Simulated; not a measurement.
# Nb3B: candidate structures, part 2 of 3

Which of 2 starting structures gives the lowest energy for Nb3B? Each is relaxed alike.

DFT PBE, scalar-relativistic, plane waves, PAW.

## (6) A first look at the start (candidate B)

Contents of input.yaml:

```yaml
crystal:
  lattice:
    - [3.7377849552, 0.0, 0.0]
    - [0.0, 3.7377849552, 0.0]
    - [0.0, 0.0, 3.6993657428]
  atoms:
    - { symbol: Nb, position: [0.0, 0.5, 0.5] }
    - { symbol: Nb, position: [0.5, 0.0, 0.5] }
    - { symbol: Nb, position: [0.5, 0.5, 0.0] }
    - { symbol: B, position: [0.0, 0.0, 0.0] }
basis:
  ecutwfc: 420
kpoints:
  mp_grid: { grid: [6, 6, 6] }
hamiltonian:
  xc: pbe
scf:
  occupations: { method: gaussian, width: 0.1 }
  lower_state_search: "off"
output:
  forces: true
  stress: true
  eigenvalues: true
```

The run is started by

```console
$ dft run input.yaml --threads 1 --pin off --max-ram 2560MiB --backend cpu --events-out ev --progress --plain --runs-dir out
```

What it wrote, shortened:

```text
Warning: RAYON_NUM_THREADS=1 ignored (pool sized by the plan → 1); use --threads N
[...]
Pseudopotentials: kind: paw
Pseudopotential: Nb, paw, valence charge 13, recommended cutoff 420 eV (normal), Nb.paw
Pseudopotential: B, paw, valence charge 3, recommended cutoff 420 eV (normal), B.paw
Functional definition: PBE
[...]
Crystal: 4 atoms, lattice volume = 51.684 Å³
[...]
  atom   1  Nb     0.00000000    -0.00000000     0.00000000
  atom   2  Nb    -0.00000000    -0.00000000     0.00000000
  atom   3  Nb    -0.00000000    -0.00000000     0.00000000
  atom   4  B     -0.00000000    -0.00000000     0.00000000
[...]
--- Stress (GPa, compression-positive) ---
       39.596169       0.000000       0.000000
        0.000000      39.596169       0.000000
        0.000000       0.000000      37.560388
  P = ⅓ Tr σ = 38.9176 GPa (389.176 kbar)
--- Band table (eV; the first three rows and the last of 40) ---
[... band rows left out ...]
[...]
```

It took 2.9 s on 1 thread of Arm Neoverse V1, shared host; peak memory 0.32 GiB.

The probe gives pressure 38.9 GPa, largest force 0.00 eV/Å, gap on this mesh none (metal). Stress or forces are large, so a loose relaxation on a coarse mesh comes first.

## (7) A loose first relaxation (candidate B)

Edit input.yaml of step 6 so:

```diff
@@ -23 +23,6 @@
   eigenvalues: true
+relax:
+  adjacent_minimum: "off"
+  f_tol: 0.04
+  max_steps: 70
+  cell: { stress_tol: 0.4 }
```

The run is started by

```console
$ dft run input.yaml --threads 1 --pin off --max-ram 2560MiB --backend cpu --events-out ev --progress --plain --runs-dir out
```

What it wrote:

```text
Warning: RAYON_NUM_THREADS=1 ignored (pool sized by the plan → 1); use --threads N
[... 9 set-up lines as earlier in the session ...]
Crystal: 4 atoms, lattice volume = 51.684 Å³
Basis set: ecut = 420 eV, 1021 PW (Γ), exchange–correlation on 50×50×50 points (8 copies of the dense FFT grid, shifted against one another)
Bands: 26, of which v1, the nominal top of the filled ones, is band 21 counted from 1 (20 counted from 0)
Symmetry: 16 space group operations
Space group: P4/mmm (ITA 123), of the structure as read, at distance tolerance 3.7e-5 Å
k-points: 40 of 216
[... 8 set-up lines as earlier in the session ...]
SCF iter   1: F=—  HF=-13810.824486 eV  |F-HF|=—  |Δ(HF+E_count)|=         —  Δρ=9.02e-3  dr2=6.63e-2  ethr=1.77e-3  ⟨swp⟩=5.0  Hψ=4376  notcnv=0
preconditioner: auto → Kerker (q_TF=auto, 2.636 Å⁻¹)  [metal: Δε(μ)=0.059 eV  Ē_g=5.336 eV  σ=0.100 eV  W_gap=0.30  n_scr=18 (ndim 8)  ℏωp=21.9 eV  f_vac=0.000  D(μ)=3.14/eV (n_scr^D=26)]
SCF iter   2: F=—  HF=-13810.809197 eV  |F-HF|=—  |Δ(HF+E_count)|=   1.53e-2  Δρ=4.86e-3  dr2=2.06e-2  ethr=1.58e-4  ⟨swp⟩=1.0  Hψ=1360  notcnv=0
SCF iter   3: F=—  HF=-13810.802199 eV  |F-HF|=—  |Δ(HF+E_count)|=   7.00e-3  Δρ=9.60e-4  dr2=9.20e-4  ethr=4.92e-5  ⟨swp⟩=2.5  Hψ=1579  notcnv=0
SCF iter   4: F=—  HF=-13810.801953 eV  |F-HF|=—  |Δ(HF+E_count)|=   2.46e-4  Δρ=3.90e-4  dr2=1.09e-4  ethr=2.19e-6  ⟨swp⟩=2.0  Hψ=1325  notcnv=0
SCF iter   5: F=—  HF=-13810.801928 eV  |F-HF|=—  |Δ(HF+E_count)|=   2.50e-5  Δρ=1.16e-4  dr2=5.50e-6  ethr=2.60e-7  ⟨swp⟩=2.0  Hψ=1344  notcnv=0
SCF iter   6: F=—  HF=-13810.801891 eV  |F-HF|=—  |Δ(HF+E_count)|=   3.69e-5  Δρ=2.25e-5  dr2=1.41e-7  ethr=1.31e-8  ⟨swp⟩=2.1  Hψ=1401  notcnv=0
SCF iter   7: F=-13810.801891 eV  HF=-13810.801891 eV  |F-HF|=3.27e-11  |Δ(HF+E_count)|=   1.52e-8  Δρ=2.96e-6  dr2=2.45e-9  ethr=2.38e-10  ⟨swp⟩=4.5  Hψ=3180  notcnv=0
SCF 1 converged in 7 iterations: F = -13810.801891 eV  dr2 = 2.45e-9
relax step   1: F+E_penalty+E_count = -13810.80189117 eV  Δ(F+E_penalty+E_count) = +0.000e0 eV  max|allowed force component| = 1.091e-28 eV/Å  Δτ_max = 0.0000 Å  P = +38.918 GPa  Ω = 51.684 Å³  (7 SCF iters, dr2 threshold 1.00e-7 eV, accepted)
Crystal: 4 atoms, lattice volume = 59.431 Å³
Basis set: ecut = 420 eV, 1189 PW (Γ), exchange–correlation on 50×50×50 points (8 copies of the dense FFT grid, shifted against one another)
[... 2 set-up lines as earlier in the session ...]
iter 1 solved again at ethr=2.49e-4 eV; its pass at ethr=3.10e-3 eV (dr2=1.05e-1 eV) is discarded
SCF iter   1: F=—  HF=-13811.749967 eV  |F-HF|=—  |Δ(HF+E_count)|=         —  Δρ=1.04e-2  dr2=1.05e-1  ethr=2.49e-4  ⟨swp⟩=1.0  Hψ=5621  notcnv=0
preconditioner: auto → Kerker (q_TF=auto, 2.575 Å⁻¹)  [metal: Δε(μ)=0.049 eV  Ē_g=4.661 eV  σ=0.100 eV  W_gap=0.27  n_scr=18 (ndim 8)  ℏωp=20.4 eV  f_vac=0.000  D(μ)=4.89/eV (n_scr^D=56)]
SCF iter   2: F=—  HF=-13811.734971 eV  |F-HF|=—  |Δ(HF+E_count)|=   1.50e-2  Δρ=5.59e-3  dr2=2.72e-2  ethr=2.49e-4  ⟨swp⟩=2.0  Hψ=1263  notcnv=0
SCF iter   3: F=—  HF=-13811.730140 eV  |F-HF|=—  |Δ(HF+E_count)|=   4.83e-3  Δρ=5.59e-4  dr2=1.13e-4  ethr=6.47e-5  ⟨swp⟩=2.0  Hψ=1321  notcnv=0
SCF iter   4: F=—  HF=-13811.730141 eV  |F-HF|=—  |Δ(HF+E_count)|=   5.92e-7  Δρ=9.28e-5  dr2=2.92e-6  ethr=2.68e-7  ⟨swp⟩=3.0  Hψ=1941  notcnv=0
iter 5 did not close the SCF: its close was put off for the readings that it lacked (scf_convergence_deferred on its scf_iter line)
SCF iter   5: F=-13811.730141 eV  HF=-13811.730141 eV  |F-HF|=4.12e-8  |Δ(HF+E_count)|=   6.72e-7  Δρ=1.19e-5  dr2=1.04e-7  ethr=6.95e-9  ⟨swp⟩=2.2  Hψ=1469  notcnv=0
SCF iter   6: F=-13811.730141 eV  HF=-13811.730141 eV  |F-HF|=3.41e-9  |Δ(HF+E_count)|=  4.33e-10  Δρ=2.52e-6  dr2=5.62e-9  ethr=2.47e-10  ⟨swp⟩=2.2  Hψ=3220  notcnv=0
SCF 2 converged in 6 iterations: F = -13811.730141 eV  dr2 = 5.62e-9
relax step   2: F+E_penalty+E_count = -13811.73014126 eV  Δ(F+E_penalty+E_count) = -9.283e-1 eV  max|allowed force component| = 4.339e-30 eV/Å  Δτ_max = 0.0000 Å  P = +3.350 GPa  Ω = 59.431 Å³  energy of the carried Pulay correction = -3.901e-3 eV  (6 SCF iters, dr2 threshold 4.00e-7 eV, accepted)
Crystal: 4 atoms, lattice volume = 60.299 Å³
Basis set: ecut = 420 eV, 1205 PW (Γ), exchange–correlation on 50×50×50 points (8 copies of the dense FFT grid, shifted against one another)
iter 1 solved again at ethr=2.26e-5 eV; its pass at ethr=3.10e-3 eV (dr2=9.48e-3 eV) is discarded
SCF iter   1: F=—  HF=-13811.752291 eV  |F-HF|=—  |Δ(HF+E_count)|=         —  Δρ=2.89e-3  dr2=9.44e-3  ethr=2.26e-5  ⟨swp⟩=1.2  Hψ=5416  notcnv=0
preconditioner: auto → Kerker (q_TF=auto, 2.569 Å⁻¹)  [metal: Δε(μ)=0.029 eV  Ē_g=4.620 eV  σ=0.100 eV  W_gap=0.16  n_scr=18 (ndim 8)  ℏωp=20.3 eV  f_vac=0.000  D(μ)=4.15/eV (n_scr^D=32)]
SCF iter   2: F=—  HF=-13811.751331 eV  |F-HF|=—  |Δ(HF+E_count)|=   9.61e-4  Δρ=1.47e-3  dr2=2.34e-3  ethr=2.25e-5  ⟨swp⟩=1.2  Hψ=1052  notcnv=0
SCF iter   3: F=—  HF=-13811.750989 eV  |F-HF|=—  |Δ(HF+E_count)|=   3.42e-4  Δρ=2.07e-4  dr2=3.76e-5  ethr=5.57e-6  ⟨swp⟩=2.0  Hψ=1224  notcnv=0
SCF iter   4: F=—  HF=-13811.750976 eV  |F-HF|=—  |Δ(HF+E_count)|=   1.32e-5  Δρ=4.19e-5  dr2=1.15e-6  ethr=8.95e-8  ⟨swp⟩=2.0  Hψ=1310  notcnv=0
iter 5 did not close the SCF: its close was put off for the readings that it lacked (scf_convergence_deferred on its scf_iter line)
SCF iter   5: F=-13811.750976 eV  HF=-13811.750976 eV  |F-HF|=1.64e-8  |Δ(HF+E_count)|=   2.48e-7  Δρ=8.83e-6  dr2=5.02e-8  ethr=2.74e-9  ⟨swp⟩=2.0  Hψ=1383  notcnv=0
SCF iter   6: F=-13811.750976 eV  HF=-13811.750976 eV  |F-HF|=1.89e-10  |Δ(HF+E_count)|=   7.41e-9  Δρ=1.87e-6  dr2=1.74e-9  ethr=1.19e-10  ⟨swp⟩=2.2  Hψ=3194  notcnv=0
the search or the solves at the SCF's close seem to have found levels that the self-consistency loop had missed (the run counts 1). By its estimate they hold under 1e-12 electrons; where the run keeps them, the occupations were computed again with them
SCF 3 converged in 6 iterations: F = -13811.750976 eV  dr2 = 1.74e-9
relax step   3: F+E_penalty+E_count = -13811.75097557 eV  Δ(F+E_penalty+E_count) = -2.083e-2 eV  max|allowed force component| = 1.124e-29 eV/Å  Δτ_max = 0.0000 Å  P = +0.606 GPa  Ω = 60.299 Å³  energy of the carried Pulay correction = -4.301e-3 eV  (6 SCF iters, dr2 threshold 4.00e-7 eV, accepted)
[... from here on, the SCF cycles and remarks between the steps are left out ...]
relax step   4: F+E_penalty+E_count = -13811.84580635 eV  Δ(F+E_penalty+E_count) = -9.483e-2 eV  max|allowed force component| = 2.800e-29 eV/Å  Δτ_max = 0.0000 Å  P = -6.935 GPa  Ω = 63.040 Å³  energy of the carried Pulay correction = -5.517e-3 eV  (6 SCF iters, dr2 threshold 4.00e-7 eV, accepted)
relax step   5: F+E_penalty+E_count = -13811.96617509 eV  Δ(F+E_penalty+E_count) = -1.204e-1 eV  max|allowed force component| = 1.173e-29 eV/Å  Δτ_max = 0.0000 Å  P = -7.789 GPa  Ω = 63.290 Å³  energy of the carried Pulay correction = -5.609e-3 eV  (6 SCF iters, dr2 threshold 4.00e-7 eV, accepted)
relax step   6: F+E_penalty+E_count = -13812.04437798 eV  Δ(F+E_penalty+E_count) = -7.820e-2 eV  max|allowed force component| = 1.139e-29 eV/Å  Δτ_max = 0.0000 Å  P = +0.160 GPa  Ω = 60.442 Å³  energy of the carried Pulay correction = -4.320e-3 eV  (6 SCF iters, dr2 threshold 4.00e-7 eV, accepted)
relax step   7: F+E_penalty+E_count = -13812.05385900 eV  Δ(F+E_penalty+E_count) = -9.481e-3 eV  max|allowed force component| = 1.454e-29 eV/Å  Δτ_max = 0.0000 Å  P = +0.370 GPa  Ω = 60.382 Å³  energy of the carried Pulay correction = -4.298e-3 eV  (6 SCF iters, dr2 threshold 4.00e-7 eV, accepted)
relax step   8: F+E_penalty+E_count = -13812.05429732 eV  Δ(F+E_penalty+E_count) = -4.383e-4 eV  max|allowed force component| = 1.745e-29 eV/Å  Δτ_max = 0.0000 Å  P = +0.018 GPa  Ω = 60.493 Å³  energy of the carried Pulay correction = -4.348e-3 eV  (4 SCF iters, dr2 threshold 4.00e-7 eV, accepted)
relax step   9: F+E_penalty+E_count = -13812.06889283 eV  Δ(F+E_penalty+E_count) = -1.460e-2 eV  max|allowed force component| = 2.012e-29 eV/Å  Δτ_max = 0.0000 Å  P = +0.306 GPa  Ω = 60.493 Å³  stress off target by 4.53e-1 GPa  SCF on the basis re-selected at this cell (its energy is not comparable with the rows above)  (5 SCF iters)
relax step  10: F+E_penalty+E_count = -13812.06913024 eV  Δ(F+E_penalty+E_count) = -2.374e-4 eV  max|allowed force component| = 1.489e-29 eV/Å  Δτ_max = 0.0000 Å  P = +0.014 GPa  Ω = 60.589 Å³  energy of the carried Pulay correction = -3.832e-5 eV  (4 SCF iters, dr2 threshold 4.00e-7 eV, accepted)
iter 1 solved again at ethr=1.47e-8 eV; its pass at ethr=3.10e-3 eV (dr2=6.18e-6 eV) is discarded
SCF iter   1: F=—  HF=-13812.069174 eV  |F-HF|=—  |Δ(HF+E_count)|=         —  Δρ=1.65e-5  dr2=1.28e-7  ethr=1.47e-8  ⟨swp⟩=3.4  Hψ=7007  notcnv=0
preconditioner: auto → Kerker (q_TF=auto, 2.567 Å⁻¹)  [metal: Δε(μ)=0.049 eV  Ē_g=4.635 eV  σ=0.100 eV  W_gap=0.27  n_scr=18 (ndim 8)  ℏωp=20.2 eV  f_vac=0.000  D(μ)=2.13/eV (n_scr^D=18)]
SCF iter   2: F=—  HF=-13812.069167 eV  |F-HF|=—  |Δ(HF+E_count)|=   6.61e-6  Δρ=9.75e-6  dr2=5.63e-8  ethr=3.04e-10  ⟨swp⟩=2.0  Hψ=1439  notcnv=0
SCF iter   3: F=—  HF=-13812.069167 eV  |F-HF|=—  |Δ(HF+E_count)|=   8.18e-9  Δρ=3.43e-6  dr2=1.10e-8  ethr=1.34e-10  ⟨swp⟩=2.0  Hψ=1354  notcnv=0
SCF iter   4: F=-13812.069167 eV  HF=-13812.069167 eV  |F-HF|=2.84e-10  |Δ(HF+E_count)|=   2.84e-9  Δρ=9.00e-7  dr2=2.62e-10  ethr=6.10e-12  ⟨swp⟩=2.5  Hψ=3464  notcnv=0
SCF 11 converged in 4 iterations: F = -13812.069167 eV  dr2 = 2.62e-10
relax step  11: F+E_penalty+E_count = -13812.06916717 eV  Δ(F+E_penalty+E_count) = -3.693e-5 eV  max|allowed force component| = 5.029e-30 eV/Å  Δτ_max = 0.0000 Å  P = +0.014 GPa  Ω = 60.589 Å³  stress off target by 2.27e-2 GPa  SCF on the basis re-selected at this cell (its energy is not comparable with the rows above)  (4 SCF iters)
basis re-selected at this cell: Δ(F+E_penalty+E_count) = -3.693e-5 eV, ΔP = -0.000 GPa vs the last step (what re-selecting the basis moved, of the pressure what is left beyond the Pulay correction that the steps carried, after the strain that the cell walked since its last selection, with what the two solves' SCF thresholds leave and, on support functions, any second-order correction that the steps lacked; it is no measure of the basis error at this ecutwfc). This SCF's stress stands 2.27e-2 GPa from its target on what of the cell is left free (relax.cell.stress_tol is 4.00e-1 GPa) and its largest allowed force component is 5.03e-30 eV/Å (relax.f_tol is 4.00e-2 eV/Å): within both
SCF converged after 4 iterations
Free energy (F): -13812.069167 eV
Harris-Foulkes:  -13812.069167 eV  (|F-HF|=2.84e-10)
Internal energy: -13812.058529 eV  (E = F + TS)
E sigma→0 (E₀):  -13812.063848 eV
Entropy (-TS):   -0.010638 eV (-2.660 meV/atom)
Fermi energy:    17.387185 eV
--- Per-component energies (eV) ---
  E_band       = -199.612982
  E_kinetic    = 1232.881291
  E_local      = -2301.254164  (includes V_loc(G=0)·N_el)
  E_nonlocal   = 371.892928
  E_hartree    = 750.303860
  E_xc         = -559.035463
  E_vxc        = -677.551767  (∫ρ·V_xc dr)
  E_paw        = -9299.244877  (= ΣΔE_a)
  E_vpaw       = -326.189202  (= ΣTr[D̂ρ^β])
  E_aug_tail   = 0.000024  (compensation charges beyond the density's cutoff)
  E_ewald      = -4007.602127
  E_smearing   = -0.010638  (= −TS)
  E_closure    = 0.000000  (closes the sum)
  Σ components = -13812.069167   (vs F -13812.069167, Δ=0.00e0)
--- Forces (eV/Å), atoms counted from 1 ---
  atom   1  Nb     0.00000000    -0.00000000     0.00000000
  atom   2  Nb     0.00000000    -0.00000000     0.00000000
  atom   3  Nb    -0.00000000     0.00000000     0.00000000
  atom   4  B     -0.00000000     0.00000000     0.00000000
  max |Σ_I F_I| component: 7.89e-30 eV/Å
--- Stress (GPa, compression-positive) ---
        0.022747       0.000000       0.000000
        0.000000       0.022747       0.000000
        0.000000       0.000000      -0.003090
  P = ⅓ Tr σ = 0.0141 GPa (0.141 kbar)
--- Band table (eV; the first three rows and the last of 40) ---
  k-point 0: bands = ["-37.4430", "-37.1915", "-36.7296", "-14.1527", "-14.1527", "-13.8169", "-13.2770", "-13.2770", "-13.2282", "-12.4678", "-12.3734", "-12.3734", "8.7367", "11.9590", "13.8972", "13.9538", "14.4347", "14.8294", "14.8294", "16.9885", "16.9885", "19.1405", "19.3103", "19.3103", "19.9370", "20.5864"]
  k-point 1: bands = ["-37.4142", "-37.1880", "-36.7536", "-14.0611", "-14.0611", "-13.7899", "-13.2790", "-13.2671", "-13.2671", "-12.6108", "-12.4850", "-12.4850", "9.1353", "12.4897", "14.1387", "14.4523", "14.5273", "14.7551", "14.7551", "16.5747", "16.5747", "18.3542", "19.9608", "20.0818", "20.0818", "20.1171"]
  k-point 2: bands = ["-37.3487", "-37.1811", "-36.8096", "-13.8303", "-13.8303", "-13.6881", "-13.3791", "-13.2300", "-13.2300", "-12.9406", "-12.7730", "-12.7730", "10.1977", "13.4518", "13.9991", "14.4195", "14.4195", "14.7784", "15.9644", "16.6576", "16.6576", "18.4826", "18.6529", "19.4658", "19.4658", "20.5293"]
  k-point 39: bands = ["-37.2420", "-37.2420", "-36.8406", "-14.5314", "-14.0675", "-14.0675", "-13.7611", "-13.0662", "-13.0013", "-12.4434", "-12.4434", "-12.2443", "9.9616", "13.5753", "13.5753", "14.2136", "15.5161", "15.7356", "16.4893", "16.4893", "17.4106", "17.4106", "19.1581", "19.7374", "20.0869", "20.2408"]
--- Relaxed structure (9 steps of the walk, 9 accepted, 2 SCFs on fresh bases) ---
  F+E_penalty+E_count = -13812.06916717 eV   max|allowed force component| = 5.029e-30 eV/Å   (the final SCF, on the basis selected at the relaxed cell)
  cell:  # Å, volume = 60.5893 Å³
    - [4.227359934293441, -1.594373673204337e-33, 0.0]
    - [-1.594373673204337e-33, 4.227359934293441, 0.0]
    - [0.0, 0.0, 3.390451561201029]
  atoms:
    - { symbol: Nb, position: [-2.5749398913254596e-33, 0.5, 0.49999999999999994] }
    - { symbol: Nb, position: [0.5, 1.7319569120321718e-34, 0.49999999999999994] }
    - { symbol: Nb, position: [0.5, 0.5, 0.0] }
    - { symbol: B, position: [7.864754949175726e-35, -1.0858695572822273e-34, 0.0] }
```

Run time: 37 s. Hardware: 1 thread of Arm Neoverse V1, shared host; peak memory 0.35 GiB.

The steps of the relaxation:

| step | energy from step 1 (eV/cell) | largest force component (eV/Å) | pressure (GPa) | volume (Å³) |
| --- | --- | --- | --- | --- |
| 1 | 0.0000 | 0.0000 | 38.92 | 51.68 |
| 2 | -0.9283 | 0.0000 | 3.35 | 59.43 |
| 3 | -0.9491 | 0.0000 | 0.61 | 60.30 |
| 4 | -1.0439 | 0.0000 | -6.94 | 63.04 |
| 5 | -1.1643 | 0.0000 | -7.79 | 63.29 |
| 6 | -1.2425 | 0.0000 | 0.16 | 60.44 |
| 7 | -1.2520 | 0.0000 | 0.37 | 60.38 |
| 8 | -1.2524 | 0.0000 | 0.02 | 60.49 |
| 9 | -1.2670 | 0.0000 | 0.31 | 60.49 |
| 10 | -1.2672 | 0.0000 | 0.01 | 60.59 |
| 11 | -1.2673 | 0.0000 | 0.01 | 60.59 |

Step 1 is the start. Steps 9, 11 each repeat the geometry before them on a plane-wave basis chosen anew, so the energy can jump there without any move.

|  | before | after | change |
| --- | --- | --- | --- |
| a (Å) | 3.738 | 4.227 | +13.1 % |
| b (Å) | 3.738 | 4.227 | +13.1 % |
| c (Å) | 3.699 | 3.390 | -8.4 % |
| volume (Å³/atom) | 12.92 | 15.15 | +17.2 % |
| shortest distance (Å) | 2.629 | 2.710 | +3.0 % |
| space group (0.01 Å) | P4/mmm | P4/mmm | same |

Forces and stress were held to the start's 16 operations: a distortion of lower symmetry was not tested.

## (8) The relaxation (candidate B)

Contents of input.yaml:

```yaml
crystal:
  lattice:
    - [4.2273599343, 0.0, 0.0]
    - [0.0, 4.2273599343, 0.0]
    - [0.0, 0.0, 3.3904515612]
  atoms:
    - { symbol: Nb, position: [0.0, 0.5, 0.5] }
    - { symbol: Nb, position: [0.5, 0.0, 0.5] }
    - { symbol: Nb, position: [0.5, 0.5, 0.0] }
    - { symbol: B, position: [0.0, 0.0, 0.0] }
basis:
  ecutwfc: 420
kpoints:
  mp_grid: { grid: [12, 12, 14] }
hamiltonian:
  xc: pbe
scf:
  occupations: { method: gaussian, width: 0.1 }
output:
  forces: true
  stress: true
  eigenvalues: true
relax:
  adjacent_minimum: "off"
  f_tol: 0.01
  max_steps: 80
  cell: { stress_tol: 0.05 }
```

The run is started by

```console
$ dft run input.yaml --threads 1 --pin off --max-ram 2560MiB --backend cpu --events-out ev --progress --plain --runs-dir out
```

What it wrote, shortened:

```text
Warning: RAYON_NUM_THREADS=1 ignored (pool sized by the plan → 1); use --threads N
[...]
[... 4 set-up lines as earlier in the session ...]
[...]
Crystal: 4 atoms, lattice volume = 60.589 Å³
[...]
  F+E_penalty+E_count = -13812.06373980 eV   max|allowed force component| = 1.893e-29 eV/Å   (the final SCF, on the basis selected at the relaxed cell)
  cell:  # Å, volume = 60.6371 Å³
    - [4.226931842777607, 0.0, 0.0]
    - [0.0, 4.226931842777607, 0.0]
    - [0.0, 0.0, 3.393814991744795]
  atoms:
    - { symbol: Nb, position: [1.5293750780635015e-38, 0.5, 0.5] }
    - { symbol: Nb, position: [0.5, -6.951704900288644e-39, 0.5] }
    - { symbol: Nb, position: [0.5, 0.5, 0.0] }
    - { symbol: B, position: [8.2030117823406e-38, -6.951704900288644e-39, 0.0] }
```

It took 74 s on 1 thread of Arm Neoverse V1, shared host; peak memory 0.53 GiB.

The steps of the relaxation:

```csv
step,E - E(step 1) (eV/cell),largest force component (eV/Å),pressure (GPa),volume (Å³)
1,0.0000,0.0000,0.15,60.59
2,0.0001,0.0000,-0.26,60.72
3,0.0000,0.0000,0.00,60.64
4,0.0000,0.0000,0.00,60.64
```

Step 1 is the start. Step 4 repeats the geometry before it on a plane-wave basis chosen anew for that cell, so its energy need not be comparable with the rows above. Step 2 was tried and not accepted.

|  | before | after | change |
| --- | --- | --- | --- |
| a (Å) | 4.227 | 4.227 | 0.0 % |
| b (Å) | 4.227 | 4.227 | 0.0 % |
| c (Å) | 3.390 | 3.394 | +0.1 % |
| volume (Å³/atom) | 15.15 | 15.16 | +0.1 % |
| shortest distance (Å) | 2.710 | 2.710 | 0.0 % |
| space group (0.01 Å) | P4/mmm | P4/mmm | same |

Forces and stress were held to the start's 16 operations: a distortion of lower symmetry was not tested.

(Continued in part 3 of 3.)
